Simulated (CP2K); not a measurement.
**CH7F2NSi2 (SMILES C[SiH2]N[SiH](F)F): GFN2-xTB**

What is the energy difference between two shapes of CH7F2NSi2 at GFN2-xTB? Input form: an ASE script.

The results are computed with CP2K 2026.2.

## Step 1: The structure to begin with

CH7F2NSi2 has 13 atoms, charge 0, and is taken as a singlet. SMILES: `C[SiH2]N[SiH](F)F`. Geometry: a rough force-field guess. This is one conformer, not always the lowest.

Bond lengths: C1–Si2 1.833 Å, Si2–N3 1.695 Å, N3–Si4 1.675 Å, Si4–F5 1.624 Å, Si4–F6 1.611 Å, C1–H7 1.089 Å, C1–H8 1.100 Å, C1–H9 1.151 Å, Si2–H10 1.539 Å, Si2–H11 1.463 Å, N3–H12 1.048 Å, Si4–H13 1.478 Å. Some angles: C1–Si2–N3 114.6°, Si2–N3–Si4 111.2°, N3–Si4–F5 106.0°, N3–Si4–F6 107.3°, F5–Si4–F6 107.3°, C1–Si2–H10 110.6°, C1–Si2–H11 109.6°, N3–Si2–H10 109.7°, N3–Si2–H11 106.1°, Si2–C1–H7 111.4°.

## Step 2: Energy and forces at GFN2-xTB

molecule.xyz

```xyz
13

C      0.115400    -0.938600    -1.565200
Si     1.058100    -0.052500    -0.266300
N      0.327600    -0.056700     1.263100
Si    -0.946000     1.029200     1.328900
F     -1.598100     0.863300     2.806800
F     -2.048800     0.540600     0.261700
H     -0.113500    -1.959800    -1.264100
H     -0.837600    -0.464500    -1.841300
H      0.749000    -1.030500    -2.521500
H      1.348300     1.395400    -0.699500
H      2.366100    -0.684100    -0.091900
H     -0.005100    -1.032300     1.451100
H     -0.530200     2.429200     1.103300
```

cp2k_ase.py

```python
import numpy as np
from ase.io import read
from ase.calculators.cp2k import CP2K

atoms = read("molecule.xyz")
atoms.set_cell([14.4, 14.4, 15.3])
atoms.center()
inp = """
&FORCE_EVAL
  METHOD QUICKSTEP
  &DFT
    &QS
      METHOD XTB
      EPS_DEFAULT 1.0E-10
      &XTB
        GFN_TYPE TBLITE
        &TBLITE
          METHOD GFN2
        &END TBLITE
        CHECK_ATOMIC_CHARGES F
      &END XTB
    &END QS
    &POISSON
      PERIODIC NONE
      POISSON_SOLVER ANALYTIC
    &END POISSON
    &SCF
      SCF_GUESS ATOMIC
      EPS_SCF 1.0E-07
      MAX_SCF 150
      ADDED_MOS 8
      &DIAGONALIZATION
        ALGORITHM STANDARD
      &END DIAGONALIZATION
      &MIXING
        METHOD DIRECT_P_MIXING
        ALPHA 0.4
      &END MIXING
      &SMEAR ON
        METHOD FERMI_DIRAC
        ELECTRONIC_TEMPERATURE [K] 300
      &END SMEAR
    &END SCF
    # extra output
    &PRINT
      &MOMENTS
        PERIODIC F
        REFERENCE COM
        MAX_MOMENT 1
      &END MOMENTS
      &MO ON
        ENERGIES T
        OCCUPATION_NUMBERS T
        NDIGITS 6
        &EACH
          QS_SCF 0
        &END EACH
        ADD_LAST NUMERIC
      &END MO
      &HIRSHFELD OFF
      &END HIRSHFELD
    &END PRINT
  &END DFT
  # atoms, cell and kinds
  &SUBSYS
  &END SUBSYS
&END FORCE_EVAL
"""
cp2k = CP2K(command="cp2k.psmp -s", label="gas", inp=inp, basis_set=None, basis_set_file=None, potential_file=None, pseudo_potential=None, xc=None, cutoff=None, max_scf=None, charge=None, uks=False,
            force_eval_method=None, print_level="LOW", poisson_solver=None, stress_tensor=False)
atoms.calc = cp2k
e = atoms.get_potential_energy()
f = atoms.get_forces()
print(f"energy = {e:.6f} eV")
print("forces (eV/angstrom):")
for s, v in zip(atoms.get_chemical_symbols(), f):
    print(f"{s:2s} {v[0]:10.5f} {v[1]:10.5f} {v[2]:10.5f}")
```

Command:

```bash
$ OMP_NUM_THREADS=1 python cp2k_ase.py
```

What it wrote:

```text
energy = -590.770967 eV
forces (eV/angstrom):
C    -0.13853   -0.76019   -2.39803
Si    2.38675    1.47533   -1.15900
N    -0.39126   -1.94290    0.91305
Si   -1.08162    1.42288    0.87635
F     0.09409    0.11562   -0.79090
F    -0.17049    0.34250    0.33738
H    -0.01688    0.01521   -0.04071
H     0.42433   -0.14525    0.06578
H    -1.01037    0.17326    1.32377
H    -0.28682   -0.89771    0.33823
H     0.04310   -0.10477    0.14705
H     0.54826    1.10016    0.24292
H    -0.40058   -0.79412    0.14410
```

gas.out:

```text
CP2K| version string:                                       CP2K version 2026.2
 CP2K| Input file name                                                   gas.inp

 GLOBAL| Basis set file name                                           BASIS_SET
 GLOBAL| Potential file name                                           POTENTIAL
 GLOBAL| Coordinate file name                                      __STD_INPUT__
 GLOBAL| Method name                                                        CP2K
 GLOBAL| Project name                                                        gas
 GLOBAL| Run type                                                   ENERGY_FORCE
 GLOBAL| FFT library                                                       FFTW3
 GLOBAL| Diagonalization library                                       ScaLAPACK
 GLOBAL| Global print level                                                  LOW
 GLOBAL| Total number of message passing processes                             1
 GLOBAL| Number of threads for this process                                    1
 GLOBAL| CPU model name                                 Intel(R) Xeon(R) 6975P-C

 GENERATE|  Preliminary Number of Bonds generated:                             0
 GENERATE|  Achieved consistency in connectivity generation.

[... 6 lines left out ...]
 *** WARNING in qs_kind_types.F:2330 :: Information provided in the input ***
[... 65 lines left out ...]
  Step     Update method      Time    Convergence         Total energy    Change
[... 25 lines left out ...]
  Repulsive potential energy:                                   0.16294827949287
[... 2 lines left out ...]
  Non-self consistent dispersion energy:                        0.00001419494179
[... 4 lines left out ...]
  Total energy:                                               -21.71043449228745
[... 3 lines left out ...]
 TB_DIPOLE| Ref. Point [Bohr]      12.45728292      13.76664555      15.42157153
[... 2 lines left out ...]
 TB_DIPOLE| Derivative [a.u.]       0.00000000       0.00000000       0.00000000
[... 39 lines left out ...]
 -------------------------------------------------------------------------------
```

It took 1.6 s on 1 thread of Intel Xeon 6975P-C (Granite Rapids), shared host; peak memory 0.19 GiB.

## Step 3: The distorted shape, same level

molecule.xyz

```xyz
13

C      0.127155    -0.872728    -1.578093
Si     1.081202    -0.062912    -0.233132
N      0.351962    -0.008628     1.284728
Si    -0.850108     1.074942     1.376851
F     -1.592737     0.872522     2.805523
F     -2.047355     0.531866     0.308012
H     -0.233900    -1.907381    -1.266613
H     -0.835213    -0.460894    -1.812703
H      0.809686    -0.983222    -2.516967
H      1.295072     1.489387    -0.685656
H      2.357281    -0.656671    -0.074949
H     -0.055184    -1.031765     1.441470
H     -0.592125     2.426176     1.072458
```

run.py

```python
import numpy as np
from ase.io import read
from ase.calculators.cp2k import CP2K

atoms = read("molecule.xyz")
atoms.set_cell([14.4, 14.3, 15.3])
atoms.center()
template = """
&FORCE_EVAL
 METHOD Quickstep
 &DFT
  CHARGE 0
  MULTIPLICITY 1
  &QS
   METHOD XTB
   EPS_DEFAULT 1.0E-10
   &XTB
    GFN_TYPE TBLITE
    &TBLITE
     METHOD GFN2
    &END TBLITE
    CHECK_ATOMIC_CHARGES F
   &END XTB
  &END QS
  &POISSON
   PERIODIC NONE
   POISSON_SOLVER ANALYTIC
  &END POISSON
  &SCF
   SCF_GUESS ATOMIC
   EPS_SCF 1.0E-07
   MAX_SCF 150
   ADDED_MOS 8
   &DIAGONALIZATION
    ALGORITHM STANDARD
   &END DIAGONALIZATION
   &MIXING
    METHOD DIRECT_P_MIXING
    ALPHA 0.4
   &END MIXING
   &SMEAR ON
    METHOD FERMI_DIRAC
    ELECTRONIC_TEMPERATURE [K] 300
   &END SMEAR
  &END SCF
  &PRINT
   &MOMENTS
    PERIODIC F
    REFERENCE COM
    MAX_MOMENT 1
   &END MOMENTS
   &MO ON
    ENERGIES T
    OCCUPATION_NUMBERS T
    NDIGITS 6
    &EACH
     QS_SCF 0
    &END EACH
    ADD_LAST NUMERIC
   &END MO
   &HIRSHFELD OFF
   &END HIRSHFELD
  &END PRINT
 &END DFT
 &SUBSYS
 &END SUBSYS
&END FORCE_EVAL
"""
calculator = CP2K(command="cp2k.psmp -s", label="calc", inp=template, basis_set=None, basis_set_file=None, potential_file=None, pseudo_potential=None, xc=None, cutoff=None, max_scf=None, charge=None, uks=False,
            force_eval_method=None, print_level="LOW", poisson_solver=None, stress_tensor=False)
atoms.calc = calculator
e = atoms.get_potential_energy()
f = atoms.get_forces()
print(f"energy = {e:.6f} eV")
print("forces (eV/angstrom):")
for s, v in zip(atoms.get_chemical_symbols(), f):
    print(f"{s:2s} {v[0]:10.5f} {v[1]:10.5f} {v[2]:10.5f}")
```

Command:

```bash
$ OMP_NUM_THREADS=1 python run.py
```

What it wrote:

```text
energy = -590.110726 eV
forces (eV/angstrom):
C    -0.00419   -2.40228   -1.57010
Si    1.47449    2.51831   -2.02054
N     0.71124   -4.98209    1.28938
Si   -4.77091    1.26833    0.21338
F     0.28969    0.17067   -0.61154
F     0.91466    0.74114    1.11881
H     0.97094    0.78470   -0.37948
H    -0.02788    0.81994   -0.43807
H    -1.52693    0.12996    1.52369
H    -0.12077   -1.51686    0.47146
H     0.89587   -0.47638    0.25622
H     1.10347    2.39859    0.15229
H     0.09032    0.54597   -0.00551
```

calc.out:

```text
CP2K| version string:                                       CP2K version 2026.2
 CP2K| Input file name                                                  calc.inp

 GLOBAL| Basis set file name                                           BASIS_SET
 GLOBAL| Potential file name                                           POTENTIAL
 GLOBAL| Coordinate file name                                      __STD_INPUT__
 GLOBAL| Method name                                                        CP2K
 GLOBAL| Project name                                                       calc
 GLOBAL| Run type                                                   ENERGY_FORCE
 GLOBAL| FFT library                                                       FFTW3
 GLOBAL| Diagonalization library                                       ScaLAPACK
 GLOBAL| Global print level                                                  LOW
 GLOBAL| Total number of message passing processes                             1
 GLOBAL| Number of threads for this process                                    1
 GLOBAL| CPU model name                                 Intel(R) Xeon(R) 6975P-C

 GENERATE|  Preliminary Number of Bonds generated:                             0
 GENERATE|  Achieved consistency in connectivity generation.

[... 6 lines left out ...]
 *** WARNING in qs_kind_types.F:2330 :: Information provided in the input ***
[... 65 lines left out ...]
  Step     Update method      Time    Convergence         Total energy    Change
[... 24 lines left out ...]
  Repulsive potential energy:                                   0.16918742369161
[... 2 lines left out ...]
  Non-self consistent dispersion energy:                        0.00001432808750
[... 4 lines left out ...]
  Total energy:                                               -21.68617107556064
[... 3 lines left out ...]
 TB_DIPOLE| Ref. Point [Bohr]      12.51950628      13.66543884      15.46755055
[... 2 lines left out ...]
 TB_DIPOLE| Derivative [a.u.]       0.00000000       0.00000000       0.00000000
[... 39 lines left out ...]
 -------------------------------------------------------------------------------
```

Wall time 1.6 s (1 thread of Intel Xeon 6975P-C (Granite Rapids), shared host); peak memory 0.19 GiB.

## Step 4: Summary of results

At GFN2-xTB:

| quantity | value |
| --- | --- |
| first shape: total energy | -21.71043 Eh |
| first shape: dipole moment (from atomic charges alone) | 2.03 D |
| first shape: HOMO energy | -10.97 eV |
| first shape: LUMO energy | -5.03 eV |
| first shape: HOMO–LUMO gap | 5.94 eV |
| distorted shape: total energy | -21.68617 Eh |
| distorted shape: dipole moment (from atomic charges alone) | 2.72 D |
| distorted shape: HOMO energy | -11.14 eV |
| distorted shape: LUMO energy | -5.48 eV |
| distorted shape: HOMO–LUMO gap | 5.67 eV |
| energy change with the atoms displaced | 0.660 eV |

What this shows: With the atoms displaced the energy rises by 0.66 eV (63.7 kJ/mol). The first shape isn't relaxed at this level, so the change isn't measured from a minimum. The dipole (first shape) comes from point charges on the atoms alone, without atomic dipoles, so it is partial. The dipole (distorted shape) comes from point charges on the atoms alone, without atomic dipoles, so it is partial.
